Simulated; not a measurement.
# Mo3Ir: one candidate of a structure search, part 3 of 3

The task: take a trial cell of Mo3Ir to zero force and stress.

DFT PBE, scalar-relativistic, plane waves, PAW.

## Step 4: Spin check on a coarse mesh

File input.yaml:

```yaml
crystal:
  lattice:
    - [-2.2985016374, 2.2985016374, 3.7871773792]
    - [2.2985016374, -2.2985016374, 3.7871773792]
    - [2.2985016374, 2.2985016374, -3.7871773792]
  atoms:
    - { symbol: Mo, position: [0.5988623161, 0.0988623161, 0.5], spin: 1.0 }
    - { symbol: Mo, position: [0.9011376839, 0.4011376839, 0.5], spin: 1.0 }
    - { symbol: Mo, position: [0.25, 0.75, 0.5], spin: 1.0 }
    - { symbol: Ir, position: [0.0, 0.0, 0.0], spin: 1.0 }
basis:
  ecutwfc: 420
kpoints:
  mp_grid: { grid: [6, 6, 6] }
hamiltonian:
  xc: pbe
scf:
  occupations: { method: gaussian, width: 0.1 }
  lower_state_search: "off"
output:
  forces: true
  stress: true
  eigenvalues: true
  populations: true
magnetization:
  spin_polarized: true
```

Command:

```sh
> dft run input.yaml --threads 4 --pin off --max-ram 8192MiB --backend cpu --events-out ev --progress --plain --runs-dir out
```

The log of the run (excerpt; [...] marks lines left out):

```text
[...]
SCF converged after 23 iterations
Magnetization: -0.0000 μB (29.5000 up, 29.5000 down)
Absolute magnetization: 0.0000 μB (∫|ρ↑−ρ↓|, with the PAW one-centre terms)
Spin contamination: 0.0000 ħ² per cell (⟨S²⟩ above its minimum at these occupations)
[...]
        0.089488       0.000000      -0.000000
        0.000000       0.089488       0.000000
        0.000000       0.000000       0.192162
  P = ⅓ Tr σ = 0.1237 GPa (1.237 kbar)
--- Band table (eV; the first three rows and the last of 60) ---
[...]
--- Löwdin populations: 4 sites ---
  site symbol       q [e]    m [muB]
     0     Mo     14.0016     0.0000
     1     Mo     14.0016     0.0000
     2     Mo     13.9679    -0.0000
     3     Ir     16.6945    -0.0000
  spilling = 0.005668 (of n_electrons = 59.000000)
```

Run time: 6.6 s. Hardware: 4 threads of Intel Xeon Platinum 8488C (Sapphire Rapids), shared host; peak memory 0.53 GiB.

Per atom:

```csv
atom,Löwdin electrons
Mo1,14.00
Mo2,14.00
Mo3,13.97
Ir4,16.69
```

The Löwdin counts miss 0.33 of the 59 electrons, which the atomic orbitals do not span, so they are no charges.

The same cell is solved with trial moments on Ir and Mo. The largest site moment that stays is 0.00 μB and the cell's total 0.00 μB. The workflow keeps spin only above 0.25 μB on a site, so the next run goes without spin.

## Step 5: Final relaxation

The end of the coarse run is made exact in the group found at a tolerance of 0.06 Å and reduced to its primitive cell.

File input.yaml:

```yaml
crystal:
  lattice:
    - [-2.2985016374, 2.2985016374, 3.7871773792]
    - [2.2985016374, -2.2985016374, 3.7871773792]
    - [2.2985016374, 2.2985016374, -3.7871773792]
  atoms:
    - { symbol: Mo, position: [0.5988623161, 0.0988623161, 0.5] }
    - { symbol: Mo, position: [0.9011376839, 0.4011376839, 0.5] }
    - { symbol: Mo, position: [0.25, 0.75, 0.5] }
    - { symbol: Ir, position: [0.0, 0.0, 0.0] }
basis:
  ecutwfc: 420
kpoints:
  mp_grid: { grid: [14, 14, 14] }
hamiltonian:
  xc: pbe
scf:
  occupations: { method: gaussian, width: 0.1 }
output:
  forces: true
  stress: true
  eigenvalues: true
relax:
  adjacent_minimum: "off"
  f_tol: 0.01
  max_steps: 80
  cell: { stress_tol: 0.05 }
```

Command:

```sh
> dft run input.yaml --threads 4 --pin off --max-ram 8192MiB --backend cpu --events-out ev --progress --plain --runs-dir out
```

The log of the run:

```text
Warning: RAYON_NUM_THREADS=4 ignored (pool sized by the plan → 4); use --threads N
[... 9 set-up lines as earlier in the session ...]
Crystal: 4 atoms, lattice volume = 80.032 Å³
Basis set: ecut = 420 eV, 1581 PW (Γ), exchange–correlation on 72×72×72 points (8 copies of the dense FFT grid, shifted against one another)
Bands: 36, of which v1, the nominal top of the filled ones, is band 30 counted from 1 (29 counted from 0)
[... 1 set-up line as earlier in the session ...]
Space group: I-4m2 (ITA 119), of the structure as read, at distance tolerance 4.3e-5 Å
k-points: 244 of 2744 (time reversal used)
[... 8 set-up lines as earlier in the session ...]
SCF iter   1: F=—  HF=-26797.750806 eV  |F-HF|=—  |Δ(HF+E_count)|=         —  Δρ=1.17e-2  dr2=1.61e-1  ethr=1.77e-3  ⟨swp⟩=5.1  Hψ=30523  notcnv=0
preconditioner: auto → Kerker (q_TF=auto, 2.593 Å⁻¹)  [metal: Δε(μ)=0.005 eV  Ē_g=4.131 eV  σ=0.100 eV  W_gap=0.03  n_scr=22 (ndim 8)  ℏωp=21.6 eV  f_vac=0.000  D(μ)=6.27/eV (n_scr^D=60)]
SCF iter   2: F=—  HF=-26797.738227 eV  |F-HF|=—  |Δ(HF+E_count)|=   1.26e-2  Δρ=5.81e-3  dr2=3.67e-2  ethr=2.72e-4  ⟨swp⟩=1.0  Hψ=10736  notcnv=0
SCF iter   3: F=—  HF=-26797.734549 eV  |F-HF|=—  |Δ(HF+E_count)|=   3.68e-3  Δρ=1.13e-3  dr2=1.41e-3  ethr=6.21e-5  ⟨swp⟩=2.2  Hψ=11018  notcnv=0
SCF iter   4: F=—  HF=-26797.734359 eV  |F-HF|=—  |Δ(HF+E_count)|=   1.90e-4  Δρ=2.94e-4  dr2=1.52e-4  ethr=2.38e-6  ⟨swp⟩=2.2  Hψ=10866  notcnv=0
SCF iter   5: F=—  HF=-26797.734340 eV  |F-HF|=—  |Δ(HF+E_count)|=   1.86e-5  Δρ=1.07e-4  dr2=1.15e-5  ethr=2.57e-7  ⟨swp⟩=2.0  Hψ=11131  notcnv=0
SCF iter   6: F=—  HF=-26797.734341 eV  |F-HF|=—  |Δ(HF+E_count)|=   9.44e-8  Δρ=2.54e-5  dr2=4.31e-7  ethr=1.95e-8  ⟨swp⟩=2.3  Hψ=11148  notcnv=0
SCF iter   7: F=-26797.734341 eV  HF=-26797.734341 eV  |F-HF|=3.17e-8  |Δ(HF+E_count)|=   3.22e-7  Δρ=7.85e-6  dr2=7.36e-8  ethr=1.69e-10  ⟨swp⟩=7.3  Hψ=32230  notcnv=0
SCF 1 converged in 7 iterations: F = -26797.734341 eV  dr2 = 7.36e-8
relax step   1: F+E_penalty+E_count = -26797.73434084 eV  Δ(F+E_penalty+E_count) = +0.000e0 eV  max|allowed force component| = 9.166e-2 eV/Å  Δτ_max = 0.0000 Å  P = +0.169 GPa  Ω = 80.032 Å³  (7 SCF iters, dr2 threshold 1.00e-7 eV, accepted)
Crystal: 4 atoms, lattice volume = 80.166 Å³
Basis set: ecut = 420 eV, 1597 PW (Γ), exchange–correlation on 72×72×72 points (8 copies of the dense FFT grid, shifted against one another)
[... 2 set-up lines as earlier in the session ...]
iter 1 solved again at ethr=3.81e-6 eV; its pass at ethr=3.10e-3 eV (dr2=2.25e-3 eV) is discarded
SCF iter   1: F=—  HF=-26797.736569 eV  |F-HF|=—  |Δ(HF+E_count)|=         —  Δρ=1.19e-3  dr2=2.23e-3  ethr=3.81e-6  ⟨swp⟩=3.0  Hψ=39426  notcnv=0
preconditioner: auto → Kerker (q_TF=auto, 2.592 Å⁻¹)  [metal: Δε(μ)=0.005 eV  Ē_g=4.082 eV  σ=0.100 eV  W_gap=0.03  n_scr=22 (ndim 8)  ℏωp=21.5 eV  f_vac=0.000  D(μ)=6.44/eV (n_scr^D=60)]
SCF iter   2: F=—  HF=-26797.736420 eV  |F-HF|=—  |Δ(HF+E_count)|=   1.49e-4  Δρ=6.02e-4  dr2=5.30e-4  ethr=3.79e-6  ⟨swp⟩=1.0  Hψ=8787  notcnv=0
SCF iter   3: F=—  HF=-26797.736364 eV  |F-HF|=—  |Δ(HF+E_count)|=   5.68e-5  Δρ=1.05e-4  dr2=1.58e-5  ethr=8.99e-7  ⟨swp⟩=1.1  Hψ=8807  notcnv=0
SCF iter   4: F=—  HF=-26797.736364 eV  |F-HF|=—  |Δ(HF+E_count)|=   3.85e-7  Δρ=2.45e-5  dr2=6.31e-7  ethr=2.69e-8  ⟨swp⟩=2.0  Hψ=10989  notcnv=0
iter 5 did not close the SCF: its close was put off for the readings that it lacked (scf_convergence_deferred on its scf_iter line)
SCF iter   5: F=-26797.736364 eV  HF=-26797.736364 eV  |F-HF|=3.17e-8  |Δ(HF+E_count)|=   9.93e-8  Δρ=8.34e-6  dr2=6.84e-8  ethr=1.07e-9  ⟨swp⟩=2.0  Hψ=12192  notcnv=0
SCF iter   6: F=-26797.736364 eV  HF=-26797.736364 eV  |F-HF|=8.44e-10  |Δ(HF+E_count)|=   7.79e-9  Δρ=2.17e-6  dr2=4.85e-9  ethr=1.16e-10  ⟨swp⟩=2.1  Hψ=28096  notcnv=0
SCF 2 converged in 6 iterations: F = -26797.736364 eV  dr2 = 4.85e-9
relax step   2: F+E_penalty+E_count = -26797.73636395 eV  Δ(F+E_penalty+E_count) = -2.023e-3 eV  max|allowed force component| = 8.533e-2 eV/Å  Δτ_max = 0.0059 Å  P = -0.201 GPa  Ω = 80.166 Å³  energy of the carried Pulay correction = -3.398e-5 eV  (6 SCF iters, dr2 threshold 4.00e-7 eV, accepted)
Crystal: 4 atoms, lattice volume = 79.969 Å³
iter 1 solved again at ethr=5.74e-5 eV; its pass at ethr=3.10e-3 eV (dr2=3.39e-2 eV) is discarded
SCF iter   1: F=—  HF=-26797.742208 eV  |F-HF|=—  |Δ(HF+E_count)|=         —  Δρ=4.28e-3  dr2=3.26e-2  ethr=5.74e-5  ⟨swp⟩=1.0  Hψ=39868  notcnv=0
preconditioner: auto → Kerker (q_TF=auto, 2.593 Å⁻¹)  [metal: Δε(μ)=0.004 eV  Ē_g=4.086 eV  σ=0.100 eV  W_gap=0.02  n_scr=22 (ndim 8)  ℏωp=21.6 eV  f_vac=0.000  D(μ)=6.44/eV (n_scr^D=68)]
SCF iter   2: F=—  HF=-26797.740339 eV  |F-HF|=—  |Δ(HF+E_count)|=   1.87e-3  Δρ=2.14e-3  dr2=7.80e-3  ethr=5.53e-5  ⟨swp⟩=1.0  Hψ=8784  notcnv=0
SCF iter   3: F=—  HF=-26797.739667 eV  |F-HF|=—  |Δ(HF+E_count)|=   6.72e-4  Δρ=3.30e-4  dr2=1.40e-4  ethr=1.32e-5  ⟨swp⟩=1.1  Hψ=8809  notcnv=0
SCF iter   4: F=—  HF=-26797.739649 eV  |F-HF|=—  |Δ(HF+E_count)|=   1.83e-5  Δρ=6.74e-5  dr2=5.78e-6  ethr=2.37e-7  ⟨swp⟩=1.8  Hψ=9410  notcnv=0
SCF iter   5: F=—  HF=-26797.739648 eV  |F-HF|=—  |Δ(HF+E_count)|=   6.16e-7  Δρ=2.64e-5  dr2=7.58e-7  ethr=9.80e-9  ⟨swp⟩=2.0  Hψ=11700  notcnv=0
SCF iter   6: F=-26797.739648 eV  HF=-26797.739648 eV  |F-HF|=2.22e-8  |Δ(HF+E_count)|=   9.90e-8  Δρ=8.63e-6  dr2=7.77e-8  ethr=6.78e-10  ⟨swp⟩=4.5  Hψ=28523  notcnv=0
SCF 3 converged in 6 iterations: F = -26797.739648 eV  dr2 = 7.77e-8
relax step   3: F+E_penalty+E_count = -26797.73964830 eV  Δ(F+E_penalty+E_count) = -3.284e-3 eV  max|allowed force component| = 1.827e-2 eV/Å  Δτ_max = 0.0203 Å  P = +0.055 GPa  Ω = 79.969 Å³  energy of the carried Pulay correction = +1.611e-5 eV  (6 SCF iters, dr2 threshold 4.00e-7 eV, accepted)
Crystal: 4 atoms, lattice volume = 79.962 Å³
Basis set: ecut = 420 eV, 1573 PW (Γ), exchange–correlation on 72×72×72 points (8 copies of the dense FFT grid, shifted against one another)
iter 1 solved again at ethr=3.64e-6 eV; its pass at ethr=3.10e-3 eV (dr2=2.15e-3 eV) is discarded
SCF iter   1: F=—  HF=-26797.740243 eV  |F-HF|=—  |Δ(HF+E_count)|=         —  Δρ=1.20e-3  dr2=2.10e-3  ethr=3.64e-6  ⟨swp⟩=2.0  Hψ=43421  notcnv=0
preconditioner: auto → Kerker (q_TF=auto, 2.593 Å⁻¹)  [metal: Δε(μ)=0.000 eV  Ē_g=4.081 eV  σ=0.100 eV  W_gap=0.00  n_scr=22 (ndim 8)  ℏωp=21.6 eV  f_vac=0.000  D(μ)=6.59/eV (n_scr^D=68)]
SCF iter   2: F=—  HF=-26797.740105 eV  |F-HF|=—  |Δ(HF+E_count)|=   1.38e-4  Δρ=6.25e-4  dr2=5.35e-4  ethr=3.55e-6  ⟨swp⟩=1.0  Hψ=8784  notcnv=0
SCF iter   3: F=—  HF=-26797.740053 eV  |F-HF|=—  |Δ(HF+E_count)|=   5.18e-5  Δρ=9.49e-5  dr2=9.33e-6  ethr=9.06e-7  ⟨swp⟩=1.3  Hψ=8852  notcnv=0
SCF iter   4: F=—  HF=-26797.740054 eV  |F-HF|=—  |Δ(HF+E_count)|=   1.22e-6  Δρ=2.01e-5  dr2=4.88e-7  ethr=1.58e-8  ⟨swp⟩=2.2  Hψ=11892  notcnv=0
iter 5 did not close the SCF: its close was put off for the readings that it lacked (scf_convergence_deferred on its scf_iter line)
SCF iter   5: F=-26797.740054 eV  HF=-26797.740054 eV  |F-HF|=5.45e-9  |Δ(HF+E_count)|=   1.33e-8  Δρ=6.10e-6  dr2=3.71e-8  ethr=8.28e-10  ⟨swp⟩=2.2  Hψ=11823  notcnv=0
SCF iter   6: F=-26797.740054 eV  HF=-26797.740054 eV  |F-HF|=7.57e-10  |Δ(HF+E_count)|=  5.60e-10  Δρ=2.04e-6  dr2=3.47e-9  ethr=6.29e-11  ⟨swp⟩=1.8  Hψ=26046  notcnv=0
SCF 4 converged in 6 iterations: F = -26797.740054 eV  dr2 = 3.47e-9
relax step   4: F+E_penalty+E_count = -26797.74005433 eV  Δ(F+E_penalty+E_count) = -4.060e-4 eV  max|allowed force component| = 1.303e-2 eV/Å  Δτ_max = 0.0052 Å  P = -0.005 GPa  Ω = 79.962 Å³  energy of the carried Pulay correction = +1.794e-5 eV  (6 SCF iters, dr2 threshold 2.39e-7 eV, accepted)
Crystal: 4 atoms, lattice volume = 79.953 Å³
iter 1 solved again at ethr=1.18e-6 eV; its pass at ethr=3.10e-3 eV (dr2=6.97e-4 eV) is discarded
SCF iter   1: F=—  HF=-26797.740148 eV  |F-HF|=—  |Δ(HF+E_count)|=         —  Δρ=6.35e-4  dr2=6.80e-4  ethr=1.18e-6  ⟨swp⟩=2.0  Hψ=38494  notcnv=0
preconditioner: auto → Kerker (q_TF=auto, 2.594 Å⁻¹)  [metal: Δε(μ)=0.006 eV  Ē_g=4.079 eV  σ=0.100 eV  W_gap=0.04  n_scr=22 (ndim 8)  ℏωp=21.6 eV  f_vac=0.000  D(μ)=6.59/eV (n_scr^D=68)]
SCF iter   2: F=—  HF=-26797.740110 eV  |F-HF|=—  |Δ(HF+E_count)|=   3.80e-5  Δρ=3.16e-4  dr2=1.55e-4  ethr=1.15e-6  ⟨swp⟩=1.0  Hψ=8784  notcnv=0
SCF iter   3: F=—  HF=-26797.740096 eV  |F-HF|=—  |Δ(HF+E_count)|=   1.41e-5  Δρ=5.64e-5  dr2=4.60e-6  ethr=2.63e-7  ⟨swp⟩=1.0  Hψ=8787  notcnv=0
SCF iter   4: F=—  HF=-26797.740097 eV  |F-HF|=—  |Δ(HF+E_count)|=   9.17e-7  Δρ=1.22e-5  dr2=1.81e-7  ethr=7.80e-9  ⟨swp⟩=2.0  Hψ=9901  notcnv=0
SCF iter   5: F=—  HF=-26797.740096 eV  |F-HF|=—  |Δ(HF+E_count)|=   3.76e-8  Δρ=4.63e-6  dr2=2.04e-8  ethr=3.07e-10  ⟨swp⟩=2.0  Hψ=12082  notcnv=0
SCF iter   6: F=-26797.740096 eV  HF=-26797.740096 eV  |F-HF|=5.60e-10  |Δ(HF+E_count)|=   3.47e-9  Δρ=1.36e-6  dr2=1.95e-9  ethr=1.80e-11  ⟨swp⟩=4.0  Hψ=28510  notcnv=0
SCF 5 converged in 6 iterations: F = -26797.740096 eV  dr2 = 1.95e-9
relax step   5: F+E_penalty+E_count = -26797.74009649 eV  Δ(F+E_penalty+E_count) = -4.216e-5 eV  max|allowed force component| = 1.814e-3 eV/Å  Δτ_max = 0.0031 Å  P = -0.003 GPa  Ω = 79.953 Å³  energy of the carried Pulay correction = +2.033e-5 eV  (6 SCF iters, dr2 threshold 1.06e-8 eV, accepted)
[... 1 set-up line as earlier in the session ...]
iter 1 solved again at ethr=1.59e-7 eV; its pass at ethr=3.10e-3 eV (dr2=9.38e-5 eV) is discarded
SCF iter   1: F=—  HF=-26797.739951 eV  |F-HF|=—  |Δ(HF+E_count)|=         —  Δρ=9.98e-5  dr2=3.72e-7  ethr=1.59e-7  ⟨swp⟩=3.1  Hψ=54370  notcnv=0
preconditioner: auto → Kerker (q_TF=auto, 2.594 Å⁻¹)  [metal: Δε(μ)=0.006 eV  Ē_g=4.079 eV  σ=0.100 eV  W_gap=0.03  n_scr=22 (ndim 8)  ℏωp=21.6 eV  f_vac=0.000  D(μ)=6.62/eV (n_scr^D=68)]
SCF iter   2: F=—  HF=-26797.739974 eV  |F-HF|=—  |Δ(HF+E_count)|=   2.32e-5  Δρ=5.06e-5  dr2=9.18e-8  ethr=6.31e-10  ⟨swp⟩=2.1  Hψ=12571  notcnv=0
SCF iter   3: F=—  HF=-26797.739982 eV  |F-HF|=—  |Δ(HF+E_count)|=   7.45e-6  Δρ=2.17e-6  dr2=9.04e-10  ethr=1.56e-10  ⟨swp⟩=2.4  Hψ=16071  notcnv=0
SCF iter   4: F=—  HF=-26797.739982 eV  |F-HF|=—  |Δ(HF+E_count)|=   6.59e-9  Δρ=2.80e-7  dr2=7.21e-11  ethr=1.53e-12  ⟨swp⟩=2.4  Hψ=13126  notcnv=0
iter 5 did not close the SCF: its close was put off for the readings that it lacked (scf_convergence_deferred on its scf_iter line)
SCF iter   5: F=-26797.739982 eV  HF=-26797.739982 eV  |F-HF|=1.09e-11  |Δ(HF+E_count)|=  5.46e-11  Δρ=1.06e-7  dr2=1.67e-11  ethr=1.00e-12  ⟨swp⟩=1.0  Hψ=8784  notcnv=0
iter 6 did not close the SCF: its close was put off for the readings that it lacked (scf_convergence_deferred on its scf_iter line)
SCF iter   6: F=-26797.739982 eV  HF=-26797.739982 eV  |F-HF|=0.00e0  |Δ(HF+E_count)|=  7.28e-12  Δρ=3.17e-8  dr2=1.35e-12  ethr=1.00e-12  ⟨swp⟩=1.0  Hψ=8784  notcnv=0
iter 7 did not close the SCF: its close was put off for the readings that it lacked (scf_convergence_deferred on its scf_iter line)
SCF iter   7: F=-26797.739982 eV  HF=-26797.739982 eV  |F-HF|=0.00e0  |Δ(HF+E_count)|=  3.64e-12  Δρ=6.66e-9  dr2=4.91e-14  ethr=1.00e-12  ⟨swp⟩=1.0  Hψ=8784  notcnv=0
iter 8 did not close the SCF: its close was put off for the readings that it lacked (scf_convergence_deferred on its scf_iter line)
SCF iter   8: F=-26797.739982 eV  HF=-26797.739982 eV  |F-HF|=7.28e-12  |Δ(HF+E_count)|=    0.00e0  Δρ=2.05e-9  dr2=7.03e-15  ethr=1.00e-12  ⟨swp⟩=1.0  Hψ=8784  notcnv=0
SCF iter   9: F=-26797.739982 eV  HF=-26797.739982 eV  |F-HF|=7.28e-12  |Δ(HF+E_count)|=  7.28e-12  Δρ=6.48e-10  dr2=5.45e-16  ethr=1.00e-12  ⟨swp⟩=1.0  Hψ=18544  notcnv=0
SCF 6 converged in 9 iterations: F = -26797.739982 eV  dr2 = 5.45e-16
relax step   6: F+E_penalty+E_count = -26797.73998165 eV  Δ(F+E_penalty+E_count) = +1.148e-4 eV  max|allowed force component| = 1.895e-3 eV/Å  Δτ_max = 0.0000 Å  P = -0.003 GPa  Ω = 79.953 Å³  stress off target by 5.73e-3 GPa  SCF on the basis re-selected at this cell (its energy is not comparable with the rows above)  (9 SCF iters)
basis re-selected at this cell: Δ(F+E_penalty+E_count) = +1.148e-4 eV, ΔP = +0.000 GPa vs the last step (what re-selecting the basis moved, of the pressure what is left beyond the Pulay correction that the steps carried, after the strain that the cell walked since its last selection, with what the two solves' SCF thresholds leave and, on support functions, any second-order correction that the steps lacked; it is no measure of the basis error at this ecutwfc). This SCF's stress stands 5.73e-3 GPa from its target on what of the cell is left free (relax.cell.stress_tol is 5.00e-2 GPa) and its largest allowed force component is 1.89e-3 eV/Å (relax.f_tol is 1.00e-2 eV/Å): within both
SCF converged after 9 iterations
Free energy (F): -26797.739982 eV
Harris-Foulkes:  -26797.739982 eV  (|F-HF|=7.28e-12)
Internal energy: -26797.706885 eV  (E = F + TS)
E sigma→0 (E₀):  -26797.723433 eV
Entropy (-TS):   -0.033097 eV (-8.274 meV/atom)
Fermi energy:    16.005607 eV
--- Per-component energies (eV) ---
  E_band       = -613.696218
  E_kinetic    = 1942.157227
  E_local      = -5183.081331  (includes V_loc(G=0)·N_el)
  E_nonlocal   = 508.828600
  E_hartree    = 1882.436160
  E_xc         = -812.587059
  E_vxc        = -979.183505  (∫ρ·V_xc dr)
  E_paw        = -18829.801381  (= ΣΔE_a)
  E_vpaw       = -667.289717  (= ΣTr[D̂ρ^β])
  E_aug_tail   = 0.000190  (compensation charges beyond the density's cutoff)
  E_ewald      = -6305.659290
  E_smearing   = -0.033097  (= −TS)
  E_closure    = 0.000000  (closes the sum)
  Σ components = -26797.739982   (vs F -26797.739982, Δ=0.00e0)
--- Forces (eV/Å), atoms counted from 1 ---
  atom   1  Mo    -0.00000000     0.00000000    -0.00189476
  atom   2  Mo    -0.00000000     0.00000000     0.00189476
  atom   3  Mo     0.00000000     0.00000000    -0.00000000
  atom   4  Ir    -0.00000000    -0.00000000     0.00000000
  max |Σ_I F_I| component: 4.51e-17 eV/Å
--- Stress (GPa, compression-positive) ---
       -0.005730       0.000000       0.000000
        0.000000      -0.005730       0.000000
        0.000000       0.000000       0.002378
  P = ⅓ Tr σ = -0.0030 GPa (-0.030 kbar)
--- Band table (eV; the first three rows and the last of 244) ---
  k-point 0: bands = ["-76.3548", "-45.2325", "-45.1378", "-44.7992", "-33.4673", "-33.4673", "-33.0333", "-20.1813", "-19.3191", "-19.2551", "-19.2551", "-19.2020", "-19.2020", "-18.9661", "-18.9661", "-18.0438", "9.0468", "10.7317", "11.2503", "12.3016", "12.3313", "12.3313", "13.3888", "14.0149", "14.0149", "14.2382", "14.6299", "14.8274", "14.8274", "16.0248", "16.1128", "16.8575", "16.8735", "17.9796", "18.1486", "18.1486"]
  k-point 1: bands = ["-76.3548", "-45.2321", "-45.1383", "-44.7996", "-33.4656", "-33.4656", "-33.0337", "-20.1803", "-19.3191", "-19.2559", "-19.2509", "-19.2106", "-19.2025", "-18.9685", "-18.9655", "-18.0436", "9.1393", "10.7714", "11.2059", "12.1150", "12.2577", "12.4202", "13.5960", "13.8088", "13.8797", "14.1583", "14.7652", "14.8483", "14.9827", "16.1717", "16.2108", "16.8486", "16.9344", "17.8546", "18.1030", "18.2008"]
  k-point 2: bands = ["-76.3548", "-45.2312", "-45.1398", "-44.8007", "-33.4609", "-33.4607", "-33.0351", "-20.1774", "-19.3189", "-19.2584", "-19.2481", "-19.2258", "-19.2041", "-18.9753", "-18.9638", "-18.0431", "9.4082", "10.8771", "11.1138", "11.7476", "12.1382", "12.6293", "13.4479", "13.6603", "13.8789", "13.9701", "14.7918", "15.1743", "15.3073", "16.2983", "16.5529", "16.8426", "17.1163", "17.5798", "17.8069", "18.3280"]
  k-point 243: bands = ["-76.3548", "-45.2122", "-45.1554", "-44.8025", "-33.4675", "-33.4675", "-33.0328", "-20.1673", "-19.3264", "-19.3264", "-19.3164", "-19.1498", "-19.1498", "-18.9440", "-18.9440", "-18.0644", "10.6065", "10.9717", "11.2795", "11.9505", "12.2526", "12.5171", "12.5171", "13.2545", "13.6767", "13.6767", "14.4147", "14.5966", "16.0563", "16.0563", "16.9793", "17.4237", "17.5471", "17.6883", "17.6883", "18.4536"]
--- Relaxed structure (5 steps of the walk, 5 accepted, 1 SCFs on fresh bases) ---
  F+E_penalty+E_count = -26797.73998165 eV   max|allowed force component| = 1.895e-3 eV/Å   (the final SCF, on the basis selected at the relaxed cell)
  cell:  # Å, volume = 79.9526 Å³
    - [-2.274604829742711, 2.274604829742711, 3.8633185373328334]
    - [2.274604829742711, -2.274604829742711, 3.8633185373328334]
    - [2.274604829742711, 2.274604829742711, -3.8633185373328334]
  atoms:
    - { symbol: Mo, position: [0.6034210644650306, 0.1034210644650306, 0.5] }
    - { symbol: Mo, position: [0.8965789355349696, 0.39657893553496937, 0.5000000000000001] }
    - { symbol: Mo, position: [0.24999999999999994, 0.7500000000000001, 0.5000000000000001] }
    - { symbol: Ir, position: [2.8628238498681865e-20, 2.862823849868145e-20, -3.554557370338478e-34] }
```

It took 61 s on 4 threads of Intel Xeon Platinum 8488C (Sapphire Rapids), shared host; peak memory 0.88 GiB.

Relaxation path:

| step | energy from step 1 (eV/cell) | largest force component (eV/Å) | pressure (GPa) | volume (Å³) |
| --- | --- | --- | --- | --- |
| 1 | 0.0000 | 0.0917 | 0.17 | 80.03 |
| 2 | -0.0020 | 0.0853 | -0.20 | 80.17 |
| 3 | -0.0053 | 0.0183 | 0.06 | 79.97 |
| 4 | -0.0057 | 0.0130 | 0.00 | 79.96 |
| 5 | -0.0058 | 0.0018 | 0.00 | 79.95 |
| 6 | -0.0056 | 0.0019 | 0.00 | 79.95 |

Step 1 is the start. Step 6 repeats the geometry before it on a plane-wave basis chosen anew for that cell, so its energy need not be comparable with the rows above.

Lengths and angles in the start's conventional setting:

|  | before | after | change |
| --- | --- | --- | --- |
| a (Å) | 4.597 | 4.549 | -1.0 % |
| b (Å) | 4.597 | 4.549 | -1.0 % |
| c (Å) | 7.574 | 7.727 | +2.0 % |
| volume (Å³/atom) | 20.01 | 19.99 | -0.1 % |
| shortest distance (Å) | 2.290 | 2.265 | -1.1 % |
| space group (0.01 Å) | I-4m2 | I-4m2 | same |

The run keeps the 8 symmetry operations of the start, so it could not have lowered the symmetry.

## Step 6: Results

The summary covers parts 1 to 3. Changes of volume or cell count from the first structure of part 1.

```
                              quantity                                                                      value
symmetry at the end (tolerance 0.05 Å)                                                space group I-4m2 (No. 119)
                     conventional cell  a = 4.549 Å, b = 4.549 Å, c = 7.727 Å, α = 90.00°, β = 90.00°, γ = 90.00°
                                volume                                                              19.99 Å³/atom
              energy over the elements                                                              +1.41 eV/atom
                       gap on the mesh                                                               none (metal)
```

In words: The space group I-4m2 (No. 119) is kept, and the volume per atom grows by 22.2 % from the first guess. With a positive formation energy it can't be a ground state. No finished test with a distortion of lower symmetry is shown, so the end may be a saddle point. Spin-orbit coupling is left out for Ir. Other magnetic orders were not searched.
